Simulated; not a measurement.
# TaSeF: from a guess to a relaxed structure, part 3 of 3

Aim: relax a trial structure of TaSeF and see where it ends.

DFT PBE+D3(BJ), scalar-relativistic, plane waves, PAW. The steps go on from the part before.

## (5) Spin check on a coarse mesh

Input file input.yaml:

```yaml
crystal:
  lattice:
    - [3.1188323339, 0.0, 0.0]
    - [-1.5594161669, 2.7009880313, 0.0]
    - [0.0, 0.0, 6.0346572164]
  atoms:
    - { symbol: Ta, position: [0.6666666667, 0.3333333333, 0.3011257877], spin: 1.0 }
    - { symbol: Se, position: [0.0, 0.0, 0.0010299626] }
    - { symbol: F, position: [0.3333333333, 0.6666666667, 0.5366047698] }
basis:
  ecutwfc: 420
kpoints:
  mp_grid: { grid: [6, 6, 4] }
hamiltonian:
  xc: pbe
  dispersion: d3bj
scf:
  occupations: { method: gaussian, width: 0.1 }
  lower_state_search: "off"
output:
  forces: true
  stress: true
  eigenvalues: true
  populations: true
magnetization:
  spin_polarized: true
```

Run with:

```bash
$ dft run input.yaml --threads 1 --pin off --max-ram 2048MiB --backend cpu --events-out ev --progress --plain --runs-dir out
```

The program printed, cut to the lines that bear on the results:

```text
[...]
SCF converged after 18 iterations
Magnetization: -0.0000 μB (18.0000 up, 18.0000 down)
Absolute magnetization: 0.0000 μB (∫|ρ↑−ρ↓|, with the PAW one-centre terms)
Spin contamination: 0.0000 ħ² per cell (⟨S²⟩ above its minimum at these occupations)
[...]
       -0.007943       0.000000      -0.000000
        0.000000      -0.007943       0.000000
       -0.000000       0.000000       0.271040
  P = ⅓ Tr σ = 0.0851 GPa (0.851 kbar)
--- Band table (eV; the first three rows and the last of 48) ---
[... band rows left out ...]
[...]
--- Löwdin populations: 3 sites ---
  site symbol       q [e]    m [muB]
     0     Ta     12.3660    -0.0000
     1     Se     16.0381    -0.0000
     2      F      7.4495    -0.0000
  spilling = 0.004068 (of n_electrons = 36.000000)
```

Wall time 13 s (1 thread of Arm Neoverse V1, shared host); peak memory 0.35 GiB.

Site by site:

| atom | Löwdin electrons |
| --- | --- |
| Ta1 | 12.37 |
| Se2 | 16.04 |
| F3 | 7.45 |

The same cell is solved with trial moments on Ta. The largest site moment that stays is 0.00 μB and the cell's total 0.00 μB. The workflow keeps spin only above 0.25 μB on a site, so the next run goes without spin.

## (6) Relaxation on the finer mesh

The end of the coarse run is made exact in the group found at a tolerance of 0.06 Å and reduced to its primitive cell.

Input file input.yaml:

```yaml
crystal:
  lattice:
    - [3.1188323339, 0.0, 0.0]
    - [-1.5594161669, 2.7009880313, 0.0]
    - [0.0, 0.0, 6.0346572164]
  atoms:
    - { symbol: Ta, position: [0.6666666667, 0.3333333333, 0.3011257877] }
    - { symbol: Se, position: [0.0, 0.0, 0.0010299626] }
    - { symbol: F, position: [0.3333333333, 0.6666666667, 0.5366047698] }
basis:
  ecutwfc: 420
kpoints:
  mp_grid: { grid: [18, 18, 8] }
hamiltonian:
  xc: pbe
  dispersion: d3bj
scf:
  occupations: { method: gaussian, width: 0.1 }
output:
  forces: true
  stress: true
  eigenvalues: true
relax:
  adjacent_minimum: "off"
  f_tol: 0.01
  max_steps: 80
  cell: { stress_tol: 0.05 }
```

Run with:

```bash
$ dft run input.yaml --threads 1 --pin off --max-ram 2048MiB --backend cpu --events-out ev --progress --plain --runs-dir out
```

The program printed:

```text
Warning: RAYON_NUM_THREADS=1 ignored (pool sized by the plan → 1); use --threads N
[... 10 set-up lines as earlier in the session ...]
Crystal: 3 atoms, lattice volume = 50.836 Å³
Basis set: ecut = 420 eV, 1005 PW (Γ), exchange–correlation on 48×48×90 points (8 copies of the dense FFT grid, shifted against one another)
Bands: 22, of which v1, the nominal top of the filled ones, is band 18 counted from 1 (17 counted from 0)
[... 1 set-up line as earlier in the session ...]
Space group: P3m1 (ITA 156), of the structure as read, at distance tolerance 3.7e-5 Å
k-points: 266 of 2592 (time reversal used)
[... 10 set-up lines as earlier in the session ...]
SCF iter   1: F=—  HF=-16211.655196 eV  |F-HF|=—  |Δ(HF+E_count)|=         —  Δρ=8.16e-3  dr2=6.50e-2  ethr=1.77e-3  ⟨swp⟩=5.6  Hψ=27007  notcnv=0
preconditioner: auto → LDOS  [metal: Δε(μ)=0.013 eV  Ē_g=8.689 eV  σ=0.100 eV  W_gap=0.07  n_scr=22 (ndim 8)  ℏωp=20.8 eV  f_vac=0.082  D(μ)=0.81/eV (n_scr^D=2)  β→1.0]
SCF iter   2: F=—  HF=-16211.652993 eV  |F-HF|=—  |Δ(HF+E_count)|=   2.20e-3  Δρ=4.94e-3  dr2=4.53e-2  ethr=1.81e-4  ⟨swp⟩=2.3  Hψ=10230  notcnv=0
SCF iter   3: F=—  HF=-16211.646018 eV  |F-HF|=—  |Δ(HF+E_count)|=   6.97e-3  Δρ=1.24e-3  dr2=2.01e-3  ethr=1.26e-4  ⟨swp⟩=2.0  Hψ=7931  notcnv=0
SCF iter   4: F=—  HF=-16211.645702 eV  |F-HF|=—  |Δ(HF+E_count)|=   3.16e-4  Δρ=2.77e-4  dr2=2.95e-5  ethr=5.58e-6  ⟨swp⟩=2.0  Hψ=7915  notcnv=0
SCF iter   5: F=—  HF=-16211.645701 eV  |F-HF|=—  |Δ(HF+E_count)|=   1.39e-6  Δρ=1.02e-4  dr2=4.94e-6  ethr=8.21e-8  ⟨swp⟩=2.1  Hψ=10200  notcnv=0
SCF iter   6: F=—  HF=-16211.645700 eV  |F-HF|=—  |Δ(HF+E_count)|=   5.95e-7  Δρ=2.55e-5  dr2=1.38e-7  ethr=1.37e-8  ⟨swp⟩=2.4  Hψ=8871  notcnv=0
SCF iter   7: F=-16211.645701 eV  HF=-16211.645701 eV  |F-HF|=8.96e-9  |Δ(HF+E_count)|=   1.71e-7  Δρ=5.34e-6  dr2=1.45e-8  ethr=2.78e-10  ⟨swp⟩=6.0  Hψ=25685  notcnv=0
SCF 1 converged in 7 iterations: F = -16211.645701 eV  dr2 = 1.45e-8
relax step   1: F+E_penalty+E_count = -16211.64570060 eV  Δ(F+E_penalty+E_count) = +0.000e0 eV  max|allowed force component| = 1.183e-1 eV/Å  Δτ_max = 0.0000 Å  P = +0.009 GPa  Ω = 50.836 Å³  (7 SCF iters, dr2 threshold 1.00e-7 eV, accepted)
Crystal: 3 atoms, lattice volume = 51.100 Å³
[... 2 set-up lines as earlier in the session ...]
iter 1 solved again at ethr=1.24e-5 eV; its pass at ethr=3.10e-3 eV (dr2=4.45e-3 eV) is discarded
SCF iter   1: F=—  HF=-16211.647600 eV  |F-HF|=—  |Δ(HF+E_count)|=         —  Δρ=2.65e-3  dr2=4.62e-3  ethr=1.24e-5  ⟨swp⟩=2.0  Hψ=29468  notcnv=0
preconditioner: auto → LDOS  [metal: Δε(μ)=0.008 eV  Ē_g=8.650 eV  σ=0.100 eV  W_gap=0.04  n_scr=22 (ndim 8)  ℏωp=20.8 eV  f_vac=0.096  D(μ)=0.73/eV (n_scr^D=2)  β→1.0]
SCF iter   2: F=—  HF=-16211.647085 eV  |F-HF|=—  |Δ(HF+E_count)|=   5.15e-4  Δρ=1.66e-3  dr2=3.17e-3  ethr=1.24e-5  ⟨swp⟩=3.0  Hψ=12656  notcnv=0
SCF iter   3: F=—  HF=-16211.646209 eV  |F-HF|=—  |Δ(HF+E_count)|=   8.76e-4  Δρ=2.79e-4  dr2=7.22e-5  ethr=8.81e-6  ⟨swp⟩=2.0  Hψ=7922  notcnv=0
SCF iter   4: F=—  HF=-16211.646177 eV  |F-HF|=—  |Δ(HF+E_count)|=   3.20e-5  Δρ=7.49e-5  dr2=1.30e-6  ethr=2.01e-7  ⟨swp⟩=2.0  Hψ=7803  notcnv=0
SCF iter   5: F=-16211.646178 eV  HF=-16211.646178 eV  |F-HF|=3.91e-8  |Δ(HF+E_count)|=   2.77e-7  Δρ=1.64e-5  dr2=9.97e-8  ethr=8.33e-10  ⟨swp⟩=6.8  Hψ=27737  notcnv=0
SCF 2 converged in 5 iterations: F = -16211.646178 eV  dr2 = 9.97e-8
relax step   2: F+E_penalty+E_count = -16211.64617762 eV  Δ(F+E_penalty+E_count) = -4.770e-4 eV  max|allowed force component| = 4.625e-2 eV/Å  Δτ_max = 0.0135 Å  P = -0.069 GPa  Ω = 51.100 Å³  energy of the carried Pulay correction = -4.328e-4 eV  (5 SCF iters, dr2 threshold 3.00e-7 eV, accepted)
Crystal: 3 atoms, lattice volume = 51.078 Å³
iter 1 solved again at ethr=1.54e-7 eV; its pass at ethr=3.10e-3 eV (dr2=5.55e-5 eV) is discarded
SCF iter   1: F=—  HF=-16211.646286 eV  |F-HF|=—  |Δ(HF+E_count)|=         —  Δρ=2.61e-4  dr2=5.69e-5  ethr=1.54e-7  ⟨swp⟩=1.3  Hψ=24351  notcnv=0
preconditioner: auto → LDOS  [metal: Δε(μ)=0.006 eV  Ē_g=8.634 eV  σ=0.100 eV  W_gap=0.04  n_scr=22 (ndim 8)  ℏωp=20.8 eV  f_vac=0.093  D(μ)=0.78/eV (n_scr^D=2)  β→1.0]
SCF iter   2: F=—  HF=-16211.646269 eV  |F-HF|=—  |Δ(HF+E_count)|=   1.72e-5  Δρ=1.65e-4  dr2=3.50e-5  ethr=1.54e-7  ⟨swp⟩=2.0  Hψ=9097  notcnv=0
SCF iter   3: F=—  HF=-16211.646258 eV  |F-HF|=—  |Δ(HF+E_count)|=   1.06e-5  Δρ=3.48e-5  dr2=9.16e-7  ethr=9.71e-8  ⟨swp⟩=2.0  Hψ=8787  notcnv=0
SCF iter   4: F=-16211.646258 eV  HF=-16211.646258 eV  |F-HF|=5.03e-9  |Δ(HF+E_count)|=   2.34e-7  Δρ=9.09e-6  dr2=3.51e-8  ethr=3.71e-10  ⟨swp⟩=6.0  Hψ=27028  notcnv=0
SCF 3 converged in 4 iterations: F = -16211.646258 eV  dr2 = 3.51e-8
relax step   3: F+E_penalty+E_count = -16211.64625809 eV  Δ(F+E_penalty+E_count) = -8.048e-5 eV  max|allowed force component| = 8.078e-3 eV/Å  Δτ_max = 0.0014 Å  P = +0.042 GPa  Ω = 51.078 Å³  energy of the carried Pulay correction = -3.964e-4 eV  (4 SCF iters, dr2 threshold 1.34e-7 eV, accepted)
Initial wavefunctions: pseudopotential atomic-orbital guess (no wavefunctions were taken with the density)
iter 1 solved again at ethr=2.20e-8 eV; its pass at ethr=3.10e-3 eV (dr2=7.93e-6 eV) is discarded
SCF iter   1: F=—  HF=-16211.646520 eV  |F-HF|=—  |Δ(HF+E_count)|=         —  Δρ=1.60e-4  dr2=4.51e-7  ethr=2.20e-8  ⟨swp⟩=4.1  Hψ=44313  notcnv=0
preconditioner: auto → LDOS  [metal: Δε(μ)=0.005 eV  Ē_g=8.635 eV  σ=0.100 eV  W_gap=0.03  n_scr=22 (ndim 8)  ℏωp=20.8 eV  f_vac=0.094  D(μ)=0.77/eV (n_scr^D=2)  β→1.0]
SCF iter   2: F=—  HF=-16211.646707 eV  |F-HF|=—  |Δ(HF+E_count)|=   1.87e-4  Δρ=1.83e-5  dr2=9.76e-8  ethr=1.25e-9  ⟨swp⟩=2.0  Hψ=8239  notcnv=0
SCF iter   3: F=—  HF=-16211.646707 eV  |F-HF|=—  |Δ(HF+E_count)|=   3.01e-8  Δρ=9.99e-6  dr2=4.00e-8  ethr=2.71e-10  ⟨swp⟩=2.0  Hψ=8353  notcnv=0
SCF iter   4: F=—  HF=-16211.646707 eV  |F-HF|=—  |Δ(HF+E_count)|=   3.88e-9  Δρ=4.33e-6  dr2=5.14e-9  ethr=1.11e-10  ⟨swp⟩=2.0  Hψ=7713  notcnv=0
SCF iter   5: F=—  HF=-16211.646707 eV  |F-HF|=—  |Δ(HF+E_count)|=  1.09e-10  Δρ=8.57e-7  dr2=2.83e-10  ethr=1.43e-11  ⟨swp⟩=2.0  Hψ=7317  notcnv=0
SCF iter   6: F=-16211.646707 eV  HF=-16211.646707 eV  |F-HF|=9.09e-12  |Δ(HF+E_count)|=  2.18e-11  Δρ=1.35e-7  dr2=7.40e-12  ethr=1.00e-12  ⟨swp⟩=5.1  Hψ=30854  notcnv=0
SCF 4 converged in 6 iterations: F = -16211.646707 eV  dr2 = 7.40e-12
relax step   4: F+E_penalty+E_count = -16211.64670662 eV  Δ(F+E_penalty+E_count) = -4.485e-4 eV  max|allowed force component| = 8.155e-3 eV/Å  Δτ_max = 0.0000 Å  P = +0.059 GPa  Ω = 51.078 Å³  stress off target by 8.87e-2 GPa  SCF on the basis re-selected at this cell (its energy is not comparable with the rows above)  (6 SCF iters)
basis re-selected at this cell: Δ(F+E_penalty+E_count) = -4.485e-4 eV, ΔP = +0.018 GPa vs the last step (what re-selecting the basis moved, of the pressure what is left beyond the Pulay correction that the steps carried, after the strain that the cell walked since its last selection, with what the two solves' SCF thresholds leave and, on support functions, any second-order correction that the steps lacked; it is no measure of the basis error at this ecutwfc). This SCF's stress stands 8.87e-2 GPa from its target on what of the cell is left free (relax.cell.stress_tol is 5.00e-2 GPa) and its largest allowed force component is 8.16e-3 eV/Å (relax.f_tol is 1.00e-2 eV/Å): not within both, so this SCF does not close the relaxation
Crystal: 3 atoms, lattice volume = 51.134 Å³
iter 1 solved again at ethr=2.98e-7 eV; its pass at ethr=3.10e-3 eV (dr2=1.07e-4 eV) is discarded
SCF iter   1: F=—  HF=-16211.646663 eV  |F-HF|=—  |Δ(HF+E_count)|=         —  Δρ=3.12e-4  dr2=1.12e-4  ethr=2.98e-7  ⟨swp⟩=2.4  Hψ=27884  notcnv=0
preconditioner: auto → LDOS  [metal: Δε(μ)=0.004 eV  Ē_g=8.636 eV  σ=0.100 eV  W_gap=0.02  n_scr=22 (ndim 8)  ℏωp=20.8 eV  f_vac=0.095  D(μ)=0.77/eV (n_scr^D=2)  β→1.0]
SCF iter   2: F=—  HF=-16211.646654 eV  |F-HF|=—  |Δ(HF+E_count)|=   9.22e-6  Δρ=2.24e-4  dr2=7.85e-5  ethr=2.98e-7  ⟨swp⟩=2.1  Hψ=8230  notcnv=0
SCF iter   3: F=—  HF=-16211.646624 eV  |F-HF|=—  |Δ(HF+E_count)|=   3.03e-5  Δρ=3.88e-5  dr2=1.87e-6  ethr=2.18e-7  ⟨swp⟩=2.0  Hψ=7758  notcnv=0
SCF iter   4: F=—  HF=-16211.646621 eV  |F-HF|=—  |Δ(HF+E_count)|=   2.70e-6  Δρ=9.64e-6  dr2=3.07e-8  ethr=5.19e-9  ⟨swp⟩=2.0  Hψ=8207  notcnv=0
SCF iter   5: F=-16211.646621 eV  HF=-16211.646621 eV  |F-HF|=8.75e-10  |Δ(HF+E_count)|=  9.60e-10  Δρ=2.44e-6  dr2=2.21e-9  ethr=5.46e-11  ⟨swp⟩=5.9  Hψ=24722  notcnv=0
SCF 5 converged in 5 iterations: F = -16211.646621 eV  dr2 = 2.21e-9
relax step   5: F+E_penalty+E_count = -16211.64662100 eV  Δ(F+E_penalty+E_count) = +8.562e-5 eV  max|allowed force component| = 2.367e-3 eV/Å  Δτ_max = 0.0012 Å  P = -0.007 GPa  Ω = 51.134 Å³  energy of the carried Pulay correction = -9.194e-5 eV  (5 SCF iters, dr2 threshold 1.97e-8 eV, accepted)
iter 1 solved again at ethr=2.30e-8 eV; its pass at ethr=3.10e-3 eV (dr2=8.28e-6 eV) is discarded
SCF iter   1: F=—  HF=-16211.646376 eV  |F-HF|=—  |Δ(HF+E_count)|=         —  Δρ=2.04e-4  dr2=4.50e-7  ethr=2.30e-8  ⟨swp⟩=4.1  Hψ=44186  notcnv=0
preconditioner: auto → LDOS  [metal: Δε(μ)=0.005 eV  Ē_g=8.632 eV  σ=0.100 eV  W_gap=0.03  n_scr=22 (ndim 8)  ℏωp=20.8 eV  f_vac=0.095  D(μ)=0.77/eV (n_scr^D=2)  β→1.0]
SCF iter   2: F=—  HF=-16211.646719 eV  |F-HF|=—  |Δ(HF+E_count)|=   3.44e-4  Δρ=9.89e-6  dr2=2.91e-8  ethr=1.25e-9  ⟨swp⟩=2.0  Hψ=8226  notcnv=0
SCF iter   3: F=—  HF=-16211.646719 eV  |F-HF|=—  |Δ(HF+E_count)|=   2.57e-9  Δρ=7.20e-6  dr2=1.48e-8  ethr=8.08e-11  ⟨swp⟩=2.1  Hψ=8625  notcnv=0
SCF iter   4: F=—  HF=-16211.646719 eV  |F-HF|=—  |Δ(HF+E_count)|=   3.56e-9  Δρ=2.69e-6  dr2=1.98e-9  ethr=4.10e-11  ⟨swp⟩=2.0  Hψ=7652  notcnv=0
SCF iter   5: F=—  HF=-16211.646719 eV  |F-HF|=—  |Δ(HF+E_count)|=  5.31e-10  Δρ=5.72e-7  dr2=1.06e-10  ethr=5.50e-12  ⟨swp⟩=2.0  Hψ=7609  notcnv=0
SCF iter   6: F=-16211.646719 eV  HF=-16211.646719 eV  |F-HF|=7.28e-12  |Δ(HF+E_count)|=  2.91e-11  Δρ=7.79e-8  dr2=1.70e-12  ethr=1.00e-12  ⟨swp⟩=7.1  Hψ=28734  notcnv=0
SCF 6 converged in 6 iterations: F = -16211.646719 eV  dr2 = 1.70e-12
relax step   6: F+E_penalty+E_count = -16211.64671932 eV  Δ(F+E_penalty+E_count) = -9.832e-5 eV  max|allowed force component| = 2.346e-3 eV/Å  Δτ_max = 0.0000 Å  P = -0.005 GPa  Ω = 51.134 Å³  stress off target by 1.88e-2 GPa  SCF on the basis re-selected at this cell (its energy is not comparable with the rows above)  (6 SCF iters)
basis re-selected at this cell: Δ(F+E_penalty+E_count) = -9.832e-5 eV, ΔP = +0.002 GPa vs the last step (what re-selecting the basis moved, of the pressure what is left beyond the Pulay correction that the steps carried, after the strain that the cell walked since its last selection, with what the two solves' SCF thresholds leave and, on support functions, any second-order correction that the steps lacked; it is no measure of the basis error at this ecutwfc). This SCF's stress stands 1.88e-2 GPa from its target on what of the cell is left free (relax.cell.stress_tol is 5.00e-2 GPa) and its largest allowed force component is 2.35e-3 eV/Å (relax.f_tol is 1.00e-2 eV/Å): within both
SCF converged after 6 iterations
Free energy (F): -16211.646719 eV
Harris-Foulkes:  -16211.646719 eV  (|F-HF|=7.28e-12)
Internal energy: -16211.642846 eV  (E = F + TS)
E sigma→0 (E₀):  -16211.644783 eV
Entropy (-TS):   -0.003873 eV (-1.291 meV/atom)
Fermi energy:    12.295790 eV
--- Per-component energies (eV) ---
  E_band       = -533.400577
  E_kinetic    = 693.361526
  E_local      = -3873.174788  (includes V_loc(G=0)·N_el)
  E_nonlocal   = -507.436428
  E_hartree    = 1759.619181
  E_xc         = -403.198627
  E_vxc        = -405.514978  (∫ρ·V_xc dr)
  E_paw        = -10508.242573  (= ΣΔE_a)
  E_vpaw       = 40.124098  (= ΣTr[D̂ρ^β])
  E_aug_tail   = 0.001674  (compensation charges beyond the density's cutoff)
  E_ewald      = -3371.610912
  E_disp       = -0.961898  (pairwise vdW)
  E_smearing   = -0.003873  (= −TS)
  E_closure    = -0.000000  (closes the sum)
  Σ components = -16211.646719   (vs F -16211.646719, Δ=0.00e0)
--- Forces (eV/Å), atoms counted from 1 ---
  atom   1  Ta    -0.00000000     0.00000000     0.00036125
  atom   2  Se     0.00000000     0.00000000    -0.00234662
  atom   3  F     -0.00000000    -0.00000000     0.00198386
  max |Σ_I F_I| component: 1.51e-6 eV/Å
--- Stress (GPa, compression-positive) ---
       -0.016736       0.000000      -0.000000
        0.000000      -0.016736       0.000000
       -0.000000       0.000000       0.018823
  P = ⅓ Tr σ = -0.0049 GPa (-0.049 kbar)
--- Band table (eV; the first three rows and the last of 266) ---
  k-point 0: bands = ["-56.4577", "-35.6386", "-35.6386", "-35.6085", "-35.6085", "-35.5989", "-23.1148", "-22.7230", "-22.7230", "-13.3395", "-2.7475", "3.7721", "5.4045", "5.4045", "7.7460", "10.8209", "11.4056", "11.4056", "13.2531", "13.2531", "14.0119", "16.1809"]
  k-point 1: bands = ["-56.4577", "-35.6386", "-35.6386", "-35.6085", "-35.6085", "-35.5989", "-23.1148", "-22.7230", "-22.7230", "-13.3391", "-2.7534", "3.8355", "5.4051", "5.4051", "7.5694", "10.9151", "11.4023", "11.4023", "13.2492", "13.2492", "14.1509", "16.1953"]
  k-point 2: bands = ["-56.4577", "-35.6386", "-35.6386", "-35.6085", "-35.6085", "-35.5989", "-23.1149", "-22.7230", "-22.7230", "-13.3383", "-2.7674", "4.0049", "5.4060", "5.4060", "7.1658", "11.0958", "11.3943", "11.3943", "13.2398", "13.2398", "14.5263", "16.2297"]
  k-point 265: bands = ["-56.4187", "-35.6343", "-35.6336", "-35.6111", "-35.6107", "-35.5942", "-23.1417", "-23.1125", "-22.9618", "-13.1651", "-0.3533", "4.4752", "4.7255", "4.9802", "6.7972", "7.3842", "8.6759", "12.4786", "12.9227", "14.5803", "15.1913", "17.5650"]
--- Relaxed structure (4 steps of the walk, 4 accepted, 2 SCFs on fresh bases) ---
  F+E_penalty+E_count = -16211.64671932 eV   max|allowed force component| = 2.346e-3 eV/Å   (the final SCF, on the basis selected at the relaxed cell)
  cell:  # Å, volume = 51.1341 Å³
    - [3.113604291383625, -2.881901621845013e-11, -5.188717912717951e-33]
    - [-1.5568021456668544, 2.6964604136848744, 6.338993560859428e-33]
    - [-1.0039697759725642e-32, 8.366414799771369e-33, 6.090498016332335]
  atoms:
    - { symbol: Ta, position: [0.6666666666666666, 0.3333333333333333, 0.30153847533873895] }
    - { symbol: Se, position: [3.1135326269280603e-34, -8.318875324110987e-34, 0.002915561794443122] }
    - { symbol: F, position: [0.33333333333333337, 0.6666666666666666, 0.534306482966818] }
```

Run time: 3.3 min. Hardware: 1 thread of Arm Neoverse V1, shared host; peak memory 0.59 GiB.

Relaxation path:

| step | E - E(step 1) (eV/cell) | largest force component (eV/Å) | pressure (GPa) | volume (Å³) |
| --- | --- | --- | --- | --- |
| 1 | 0.0000 | 0.1183 | 0.01 | 50.84 |
| 2 | -0.0005 | 0.0462 | -0.07 | 51.10 |
| 3 | -0.0006 | 0.0081 | 0.04 | 51.08 |
| 4 | -0.0010 | 0.0082 | 0.06 | 51.08 |
| 5 | -0.0009 | 0.0024 | -0.01 | 51.13 |
| 6 | -0.0010 | 0.0023 | 0.00 | 51.13 |

Step 1 is the start. Steps 4, 6 each repeat the geometry before them on a plane-wave basis chosen anew, so the energy can jump there without any move.

|  | before | after | change |
| --- | --- | --- | --- |
| a (Å) | 3.119 | 3.114 | -0.2 % |
| b (Å) | 3.119 | 3.114 | -0.2 % |
| c (Å) | 6.035 | 6.090 | +0.9 % |
| volume (Å³/atom) | 16.95 | 17.04 | +0.6 % |
| shortest distance (Å) | 2.294 | 2.289 | -0.2 % |
| space group (0.01 Å) | P3m1 | P3m1 | same |

Forces and stress were held to the start's 6 operations: a distortion of lower symmetry was not tested.

## (7) Changing settings: mp_grid.shift [0.5, 0.5, 0.5], preconditioner none

Input file input.yaml:

```yaml
crystal:
  lattice:
    - [3.1136042914, 0.0, 0.0]
    - [-1.5568021457, 2.6964604137, 0.0]
    - [0.0, 0.0, 6.0904980163]
  atoms:
    - { symbol: Ta, position: [0.6666666667, 0.3333333333, 0.3015384753] }
    - { symbol: Se, position: [0.0, 0.0, 0.0029155618] }
    - { symbol: F, position: [0.3333333333, 0.6666666667, 0.534306483] }
basis:
  ecutwfc: 420
kpoints:
  mp_grid: { grid: [18, 18, 8], shift: [0.5, 0.5, 0.5] }
hamiltonian:
  xc: pbe
  dispersion: d3bj
scf:
  occupations: { method: gaussian, width: 0.1 }
  mixing: { preconditioner: none }
output:
  forces: true
  eigenvalues: true
  stress: true
```

Run with:

```bash
$ dft run input.yaml --threads 1 --pin off --max-ram 2048MiB --backend cpu --events-out ev --progress --plain --runs-dir out
```

The program printed, cut to the lines that bear on the results:

```text
Warning: crystal.symmetry: narrowed to the stabiliser of the k-point mesh — unitary ops 6 → 2; excluded 4 operations that carry a point of the 18×18×8 mesh (shift [0.5, 0.5, 0.5]) off the mesh (the run samples exactly the mesh kpoints.mp_grid names, as under crystal.symmetry.detect: [...]
Warning: RAYON_NUM_THREADS=1 ignored (pool sized by the plan → 1); use --threads N
[...]
[... 3 set-up lines as earlier in the session ...]
[...]
SCF converged after 8 iterations
Free energy (F): -16211.647414 eV
[...]
E sigma→0 (E₀):  -16211.645434 eV
Entropy (-TS):   -0.003960 eV (-1.320 meV/atom)
Fermi energy:    12.303552 eV
[...]
--- Forces (eV/Å), atoms counted from 1 ---
  atom   1  Ta     0.00011489    -0.00006633    -0.01229251
  atom   2  Se     0.00030949    -0.00017868     0.00321623
  atom   3  F     -0.00042441     0.00024503     0.00902917
[...]
--- Stress (GPa, compression-positive) ---
       -0.020907       0.020345      -0.001344
        0.020345       0.002585       0.000776
       -0.001344       0.000776       0.020619
  P = ⅓ Tr σ = 0.0008 GPa (0.008 kbar)
--- Band table (eV; the first three rows and the last of 684) ---
[... band rows left out ...]
[...]
```

Run time: 78 s. Hardware: 1 thread of Arm Neoverse V1, shared host; peak memory 0.9 GiB.

| run | ending | energy change | pressure (GPa) | gap (eV) | force (eV/Å) | cycles | time |
| --- | --- | --- | --- | --- | --- | --- | --- |
| step 6 | converged | 0 | 0.0 | 0.00 | 0.00 | - | 3.3 min |
| variant | converged | -0.2 meV/atom | 0.0 | 0.00 | 0.01 | 8 | 78 s |

Changing the k-point mesh and mixing leaves the energy as it was (-0.2 meV/atom).

## (8) What came out

The summary covers parts 1 to 3. Changes of volume or cell count from the first structure of part 1.

| quantity | value |
| --- | --- |
| symmetry at the end (tolerance 0.05 Å) | space group P3m1 (No. 156) |
| conventional cell | a = 3.114 Å, b = 3.114 Å, c = 6.090 Å, α = 90.00°, β = 90.00°, γ = 120.00° |
| volume | 17.04 Å³/atom |
| energy over the elements (uncorrected; H, N, O, F and Cl as molecules) | -1.24 eV/atom |
| gap on the mesh | none (metal) |

What this shows: The space group P3m1 (No. 156) is kept, and the volume per atom grows by 59.1 % from the first guess. A negative formation energy is needed for stability but isn't enough; other structures and compounds were not set against it here. No finished test with a distortion of lower symmetry is shown, so the end may be a saddle point. Spin-orbit coupling is left out for Ta. Other magnetic orders were not searched.
